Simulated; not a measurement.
# CCSD(T)/aug-cc-pVDZ run of ZnH2O (SMILES [OH][ZnH])

Aim: the energy change on altering one bond length of ZnH2O at CCSD(T)/aug-cc-pVDZ, from 2 runs. 

The calculation is run with an electronic-structure code.

25 further runs of the same task are left out: 25 set aside as unsound or not needed. Runs told in other sessions of the task aren't counted.

## 1. The system as given

The species is ZnH2O (4 atoms), meant as a singlet with charge 0. SMILES: `[OH][ZnH]`. The coordinates come from a PBE0-D4/def2-TZVP relaxation.

Bond lengths: O1–Zn2 1.774 Å, O1–H3 0.958 Å, Zn2–H4 1.514 Å. Angles: O1–Zn2–H4 176.0°, Zn2–O1–H3 117.8°.

## 2. A single-point energy at CCSD(T)/aug-cc-pVDZ

File molecule.yaml:

```yaml
crystal:
  periodic: [false, false, false]
  atoms:
    - {symbol: O, position_ang: [0.383200, -0.976300, 0.546000]}
    - {symbol: Zn, position_ang: [0.072800, 0.593300, -0.221100]}
    - {symbol: H, position_ang: [-0.305200, -1.640400, 0.498600]}
    - {symbol: H, position_ang: [-0.095300, 1.963200, -0.843900]}
basis:
  gaussian: {orbitals: aug-cc-pVDZ}
correlation: {method: ccsd_t, frozen_orbitals: {H: 0, O: 1, Zn: 5}}
accuracy: high
scf: {omitted_lower_state_checks: [cluster_reference, increment]}
```

Launch:

```bash
$ dft run molecule.yaml --threads 1 --pin off --max-ram 2610MiB --events-out events.jsonl --progress --plain --runs-dir runs
```

What it wrote, shortened:

```text
Warning: RAYON_NUM_THREADS=1 ignored (pool sized by the plan → 1); use --threads N
Functional definition: HF
  name "HF"
[...]
1976 factors; integrals over basis functions are off by at most 4.1e-9 eV
[...]
mean field -50446.80132212 eV, -1853.8857545177 hartree, gradient 1.8e-8 eV, S^2 0.000000; 0 other end points of the search recorded, 0 dependent functions left out
6 core orbitals not correlated: weight in the atoms' cores, before any rotation towards them, 1.000 or more for the frozen orbitals, at most 0.000 for the correlated occupied ones
reference -50446.80132212 eV, -1853.8857545177 hartree; 14, 14 occupied and 80, 80 virtual orbitals, 1976 factors
second order -24.62386797 eV of doubles, -0.00000000 eV of singles
cycle   1  -21.39918382 eV  change     3.2e0 eV  update   1.6e-1
[...]
cycle  22  -22.67966989 eV  change   -2.0e-9 eV  update   1.6e-9
perturbative correction -0.59987271 eV, -0.0220449156 hartree
Total energy: -50470.08086472 eV, -1854.7412619291 hartree
Checks for a lower state left out: cluster_reference, increment
```

Run time: 41 s. Hardware: 1 thread of Arm Neoverse V2, shared host; peak memory 0.73 GiB.

## 3. The distorted shape

File molecule.yaml:

```yaml
crystal:
  periodic: [false, false, false]
  atoms:
    - symbol: O
      position_ang: [0.933890, -0.445049, 0.583918]
    - symbol: Zn
      position_ang: [0.623490, 1.124551, -0.183182]
    - symbol: H
      position_ang: [-0.305200, -1.640400, 0.498600]
    - symbol: H
      position_ang: [0.455390, 2.494451, -0.805982]
basis:
  gaussian: {orbitals: aug-cc-pVDZ}
correlation: {method: ccsd_t, frozen_orbitals: {H: 0, O: 1, Zn: 5}}
accuracy: high
scf: {omitted_lower_state_checks: [cluster_reference, increment]}
```

Launch:

```bash
$ dft run molecule.yaml --threads 1 --pin off --max-ram 2610MiB --events-out events.jsonl --progress --plain --runs-dir runs
```

What it wrote, shortened:

```text
Warning: RAYON_NUM_THREADS=1 ignored (pool sized by the plan → 1); use --threads N
[... 2 set-up lines as earlier in the session ...]
[...]
2003 factors; integrals over basis functions are off by at most 4.4e-9 eV
[...]
mean field -50442.02822495 eV, -1853.7103464321 hartree, gradient 2.5e-8 eV, S^2 0.000000; 0 other end points of the search recorded, 0 dependent functions left out; unrestricted orbitals would lower it
6 core orbitals not correlated: weight in the atoms' cores, before any rotation towards them, 1.000 or more for the frozen orbitals, at most 0.000 for the correlated occupied ones
reference -50442.02822495 eV, -1853.7103464321 hartree; 14, 14 occupied and 80, 80 virtual orbitals, 2003 factors
second order -25.50387739 eV of doubles, -0.00000000 eV of singles
cycle   1  -22.03882821 eV  change     3.5e0 eV  update   1.9e-1
[...]
cycle  28  -23.67217720 eV  change    1.5e-9 eV  update   3.3e-9
perturbative correction -0.76670612 eV, -0.0281759303 hartree
Total energy: -50466.46710827 eV, -1854.6084588288 hartree
Checks for a lower state left out: cluster_reference, increment
```

Wall time 51 s (1 thread of Arm Neoverse V2, shared host); peak memory 0.75 GiB.

## 4. Summary of results

At CCSD(T)/aug-cc-pVDZ, 6 core orbitals frozen:

```
                                                         quantity           value
                                        first shape: total energy  -1854.74126 Eh
         first shape: correlation energy (6 core orbitals frozen)      -855.5 mEh
                                      first shape: (T) correction      -22.04 mEh
                                       first shape: T1 diagnostic           0.019
                                    distorted shape: total energy  -1854.60846 Eh
     distorted shape: correlation energy (6 core orbitals frozen)      -898.1 mEh
                                  distorted shape: (T) correction      -28.18 mEh
                                   distorted shape: T1 diagnostic           0.024
energy change with the O1–H3 bond stretched from 0.958 to 1.724 Å        3.614 eV
```

What this shows: One bond (distorted shape) is far stretched, which a spin-restricted single reference describes badly; perturbation theory on it can break down and give far too much correlation. With the O1–H3 bond stretched from 0.958 to 1.724 Å the energy rises by 3.61 eV (349 kJ/mol). The first shape isn't relaxed at this level, so the change isn't measured from a minimum. A restricted reference can't describe the breaking bond well at this length. The triples (first shape) make up 2.6 % of the correlation energy. The T1 diagnostic (distorted shape) of 0.024 is above the customary mark for such species, so a single reference may not serve. The restricted solution (distorted shape) is unstable to spin breaking: an unrestricted one lies lower. The triples (distorted shape) make up 3.1 % of the correlation energy.
